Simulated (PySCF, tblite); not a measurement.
# C₄H₇NSeSi: geometry, infrared bands and NMR shifts

Aim: predict the infrared bands and NMR shifts of C₄H₇NSeSi (`N#C[C@@H]1C[C@H]1[Se][SiH3]`).

Programs: tblite 0.8.0 and PySCF 2.14.0, with density-fitted response routines of our own. Each step states its level of theory. These are calculated values for one molecule in the gas phase, unless marked as measured. Atoms are numbered from 0 throughout.

### Step 1. Starting geometry

14 atoms, charge 0, multiplicity 1; geometry from: force field or distance geometry start.

Bonds of the start (Å): N0–C1 1.16, C1–C2 1.46, C2–C3 1.53, C3–C4 1.53, C4–Se5 1.95, Se5–Si6 2.28, C4–C2 1.51, C2–H7 1.12, C3–H8 1.10, C3–H9 1.12, C4–H10 1.11, Si6–H11 1.48, Si6–H12 1.48, Si6–H13 1.47.

### Step 2. Geometry optimisation with GFN2-xTB

What the job is given:

```
{"job": {"kind": "relax", "xc": "GFN2-xTB", "basis": "xTB"}, "charge": 0, "multiplicity": 1}
N     -2.227100    -0.713000     2.309100
C     -1.728600    -0.138500     1.431100
C     -1.064400     0.573200     0.342300
C     -1.684300     0.311200    -1.036100
C     -0.353700    -0.329500    -0.640200
Se     1.177400     0.509300    -1.514900
Si     2.553200    -0.169300     0.175900
H     -0.652800     1.599300     0.502600
H     -1.612300     1.155700    -1.731800
H     -2.538100    -0.413300    -1.042500
H     -0.397800    -1.425600    -0.466300
H      2.530000    -1.643600     0.263000
H      2.069900     0.394600     1.460300
H      3.927800     0.289000    -0.084500
```

The run is started by

```console
OMP_NUM_THREADS=1 python probes_run.py task.json out
```

The driver reads the jobs from task.json and runs them one after another.

Log:

```text
step      E/eV     max force
  0    -541.70685    2.203
  1    -541.79857    4.543
  2    -541.91676    1.628
  3    -541.96593    0.422
  4    -541.98270    0.346
  5    -542.00152    0.371
  6    -542.01320    0.281
  7    -542.02238    0.205
  8    -542.02657    0.173
  9    -542.02891    0.113
 10    -542.03048    0.105
 11    -542.03200    0.094
 12    -542.03353    0.091
 13    -542.03514    0.106
 14    -542.03662    0.100
 15    -542.03778    0.086
 16    -542.03870    0.079
 17    -542.03956    0.076
 18    -542.04034    0.092
 19    -542.04094    0.068
 20    -542.04138    0.059
 21    -542.04173    0.047
 22    -542.04201    0.050
 23    -542.04223    0.046
 24    -542.04241    0.041
 25    -542.04260    0.054
 26    -542.04279    0.046
 27    -542.04295    0.029
 28    -542.04304    0.023
 29    -542.04311    0.024
 30    -542.04318    0.026
 31    -542.04325    0.024
 32    -542.04332    0.018
 33    -542.04337    0.016
 34    -542.04340    0.018
 35    -542.04343    0.015
 36    -542.04344    0.011
 37    -542.04346    0.007
```

Step by step: (not every step is listed)

```
step  energy from step 0 (eV)  largest force (eV/Å)
   0                   0.0000                2.2032
   1                  -0.0917                4.5432
   2                  -0.2099                1.6285
   3                  -0.2591                0.4219
   4                  -0.2758                0.3457
   5                  -0.2947                0.3713
   6                  -0.3063                0.2806
   7                  -0.3155                0.2054
   8                  -0.3197                0.1727
  10                  -0.3236                0.1054
  12                  -0.3267                0.0908
  14                  -0.3298                0.1001
  16                  -0.3318                0.0793
  18                  -0.3335                0.0925
  20                  -0.3345                0.0591
  22                  -0.3352                0.0500
  24                  -0.3356                0.0414
  26                  -0.3359                0.0464
  28                  -0.3362                0.0226
  30                  -0.3363                0.0260
  32                  -0.3365                0.0183
  33                  -0.3365                0.0164
  34                  -0.3365                0.0175
  35                  -0.3366                0.0151
  36                  -0.3366                0.0111
  37                  -0.3366                0.0073
```

Distances of close pairs at the start and the end, largest changes first:

```
   bond  before (Å)  after (Å)  change (Å)
  C1–C2       1.461      1.418      -0.042
  C3–C4       1.529      1.488      -0.041
  C3–H9       1.120      1.081      -0.039
  C2–H7       1.117      1.085      -0.032
 C4–H10       1.111      1.084      -0.026
  C2–C3       1.534      1.508      -0.026
Si6–H12       1.484      1.460      -0.023
Si6–H13       1.472      1.454      -0.019
```

The final coordinates are the input of the step that follows.

### Step 3. Vibrational analysis with GFN2-xTB

What the job is given:

```
{"job": {"kind": "ir", "xc": "GFN2-xTB", "basis": "xTB"}, "charge": 0, "multiplicity": 1}
N     -2.139425    -0.668562     2.346346
C     -1.697816    -0.119020     1.444003
C     -1.133108     0.544679     0.325014
C     -1.710572     0.311167    -1.048645
C     -0.395123    -0.289746    -0.697422
Se     1.244795     0.414087    -1.470442
Si     2.618025    -0.212332     0.245507
H     -0.750371     1.535662     0.546080
H     -1.727659     1.159610    -1.717474
H     -2.564800    -0.344410    -1.140408
H     -0.349475    -1.360289    -0.531212
H      2.587192    -1.668979     0.332712
H      2.097852     0.388355     1.470712
H      3.919807     0.309305    -0.136894
```

Log:

```text
mode    cm-1     km/mol
  1      35.7      4.23
  2      57.1      0.16
  3      65.4      4.69
  4     129.9      4.93
  5     168.5      7.09
  6     230.8      0.55
  7     296.6      4.70
  8     366.4     27.85
  9     462.2      2.74
 10     510.9     35.72
 11     521.3     27.87
 12     525.5      2.03
 13     598.0      1.98
 14     735.6    148.41
 15     746.7    610.32
 16     775.9    200.36
 17     836.2      2.78
 18     889.3      1.30
 19     929.5      6.55
 20     970.0      8.95
 21    1036.1     13.18
 22    1062.4      2.84
 23    1069.2      6.54
 24    1087.9      8.19
 25    1192.0     38.32
 26    1219.2      3.17
 27    1360.9     36.01
 28    1443.8     13.14
 29    2286.7    240.28
 30    2294.6    167.35
 31    2349.4    221.64
 32    2395.0    287.69
 33    3012.0     10.04
 34    3026.7      7.81
 35    3079.1      6.06
 36    3095.1     11.57
```

The strongest bands and the atoms that carry them (share of the mass-weighted mode):

```
cm⁻¹  km/mol                         atoms
 736   148.4  H13 59 %, H11 19 %, H12 18 %
 747   610.3  H13 38 %, H12 29 %, H11 27 %
 776   200.4            H12 48 %, H11 48 %
1192    38.3             H10 71 %, C4 11 %
2287   240.3                      H12 90 %
2295   167.3                      H11 90 %
2349   221.6                      H13 96 %
2395   287.7              C1 60 %, N0 39 %
```

### Step 4. Nuclear shieldings: PBE0/pcSseg-1

Settings changed since step 3:

```diff
@@ -1,2 +1,2 @@
-{"job": {"kind": "ir", "xc": "GFN2-xTB", "basis": "xTB"}, "charge": 0, "multiplicity": 1}
+{"job": {"kind": "nmr", "xc": "PBE0", "basis": "pcSseg-1"}, "charge": 0, "multiplicity": 1}
 N     -2.139425    -0.668562     2.346346
```

With the program's defaults for keys left out, this is: GIAO PBE0/pcSseg-1 NMR shielding, non-relativistic, gas phase.

Log:

```text
coarse grid: 56888 points
cycle   1  E = -2901.3974009424  dE = -8.587e-02  |g| = 7.619e-01  |ddm| = 3.677e+00
cycle   2  E = -2901.2765826559  dE =  1.208e-01  |g| = 9.307e-01  |ddm| = 1.171e+00
cycle   3  E = -2901.4113100474  dE = -1.347e-01  |g| = 4.343e-01  |ddm| = 1.018e+00
cycle   4  E = -2901.4503475274  dE = -3.904e-02  |g| = 5.475e-02  |ddm| = 3.017e-01
cycle   5  E = -2901.4507374710  dE = -3.899e-04  |g| = 1.760e-02  |ddm| = 6.454e-02
cycle   6  E = -2901.4508178855  dE = -8.041e-05  |g| = 3.993e-03  |ddm| = 2.242e-02
cycle   7  E = -2901.4508210991  dE = -3.214e-06  |g| = 1.590e-03  |ddm| = 4.766e-03
final grid: 118432 points
cycle   8  E = -2901.4508438471  dE =  6.927e-07  |g| = 2.356e-03  |ddm| = 3.983e-03
cycle   9  E = -2901.4508418345  dE =  2.013e-06  |g| = 3.746e-03  |ddm| = 5.423e-03
cycle  10  E = -2901.4508451641  dE = -3.330e-06  |g| = 4.834e-04  |ddm| = 3.255e-03
cycle  11  E = -2901.4508452134  dE = -4.928e-08  |g| = 7.143e-05  |ddm| = 3.799e-04
cycle  12  E = -2901.4508452148  dE = -1.354e-09  |g| = 1.347e-05  |ddm| = 9.136e-05
cycle  13  E = -2901.4508452148  dE = -2.456e-11  |g| = 1.769e-06  |ddm| = 1.006e-05
converged SCF energy = -2901.4508452148

GIAO shielding tensors (ppm)
atom      isotropic    diamagn.    paramagn.     s11        s22        s33       span
  0 N      -27.253     340.500    -367.753   -203.353   -181.524    303.119    506.473
  1 C       61.583     258.992    -197.409    -58.214    -51.503    294.465    352.679
  2 C      177.695     252.314     -74.619    135.966    171.637    225.481     89.515
  3 C      167.692     253.417     -85.725    140.194    164.282    198.599     58.406
  4 C      161.173     248.121     -86.948    125.034    153.261    205.225     80.190
  5 Se    1873.828    2999.992   -1126.164   1318.427   1697.703   2605.352   1286.925
  6 Si     409.037     879.559    -470.522    367.247    405.573    454.291     87.043
  7 H       30.505      30.323       0.182     23.718     29.885     37.914     14.196
  8 H       30.513      30.828      -0.315     24.359     28.391     38.790     14.430
  9 H       30.230      30.373      -0.143     24.693     26.188     39.808     15.115
 10 H       29.478      31.876      -2.398     21.529     28.260     38.646     17.117
 11 H       26.877      29.062      -2.185     22.691     24.752     33.187     10.496
 12 H       26.835      29.607      -2.772     22.316     25.762     32.428     10.112
 13 H       27.095      28.338      -1.243     23.105     24.294     33.885     10.780
```

It took 57 s on 1 thread of Arm Neoverse N1, shared host; peak memory 0.89 GiB.

The references, computed at this level on geometries of the same kind, shield at (ppm): ¹H TMS 31.72, ¹³C TMS 186.9, ²⁹Si TMS 349.2, ¹⁵N NH3 267.7, ⁷⁷Se Me2Se 1758. Their shielding less the atom's gives the shift. The references are single molecules in the gas phase, so shifts against H2O, NH3, PH3, H3PO4 or CFCl3 are not on the usual liquid scales and can be off by tens of ppm. Atoms listed in one row are averaged.

```
        atoms                               environment  σ (ppm)  δ (ppm)
           C1                            nitrile carbon     61.6    125.3
           C4                three-membered-ring carbon    161.2     25.8
           C3                three-membered-ring carbon    167.7     19.2
           C2                three-membered-ring carbon    177.7      9.2
H11, H12, H13        hydrogen on a silicon bonded to Se    26.94     4.78
          H10  hydrogen on a three-membered-ring carbon    29.48     2.24
           H9  hydrogen on a three-membered-ring carbon    30.23     1.49
           H7  hydrogen on a three-membered-ring carbon    30.51     1.21
           H8  hydrogen on a three-membered-ring carbon    30.51     1.20
           N0                          nitrile nitrogen    -27.3    295.0
          Se5                  selenium bonded to C, Si     1874     -116
          Si6                 silicon bonded to Se, 3 H    409.0    -59.9
```

The run also stored atomic charges by several schemes (e):

```
atoms  Mulliken    IAO  Hirshfeld  ESP fit
   N0     -0.25  -0.25      -0.23    -0.50
   C1      0.15   0.14       0.08     0.48
   C2     -0.23  -0.18      -0.03    -0.26
   C3     -0.07  -0.26      -0.07    -0.32
   C4     -0.33  -0.24      -0.05    -0.10
  Se5     -0.26  -0.08      -0.03    -0.19
  Si6      0.51   0.49       0.28     0.22
```

Mayer bond orders: N0–C1 3.05, C1–C2 1.01, C2–C3 0.92, C3–C4 0.94, C4–Se5 1.02, Se5–Si6 0.92, C4–C2 0.84.

Ring of atoms C2, C3, C4: NICS(0) -44.1, NICS(1) -8.6, NICS(1)zz -21.7 ppm (means of both faces).

In rings of three or four atoms NICS is ruled by the nearby σ bonds, so it says little on aromaticity.

### Step 5. Results

| quantity | value |
| --- | --- |
| strongest single infrared mode (GFN2-xTB) | 747 cm⁻¹, 610 km/mol |
| zero-point energy (GFN2-xTB) | 58.4 kcal/mol |
| ¹³C shifts against TMS (PBE0/pcSseg-1) | 125.3, 25.8, 19.2, 9.2 ppm |
| ¹H shifts against TMS (PBE0/pcSseg-1, means over atoms taken as alike) | 4.78, 2.24, 1.49, 1.21, 1.20 ppm |
| ¹⁵N shifts against NH3 (PBE0/pcSseg-1) | 295.0 ppm |
| ⁷⁷Se shifts against Me2Se (PBE0/pcSseg-1) | -116 ppm |
| ²⁹Si shifts against TMS (PBE0/pcSseg-1) | -59.9 ppm |

What this shows: Relaxing lowered the energy by 0.337 eV in 37 steps; the close pair that moved most is C1–C2, from 1.461 to 1.418 Å. All 36 modes are real, so the xTB geometry is a minimum. The strongest single mode, at 747 cm⁻¹, has its largest shares on H13, H12 and H11 (the list is cut at 3 atoms). Unscaled tight-binding wavenumbers are off by several per cent, some by more. Its intensities can rank the bands wrongly. C1 (nitrile carbon) lies farthest downfield among carbon, at 125.3 ppm; typical of a nitrile. At PBE0/pcSseg-1: The largest span, 1287 ppm, is at Se5, where the paramagnetic term is -1126 ppm. Spin-orbit coupling is left out, which matters for shieldings and couplings at and beside the heavy atoms.
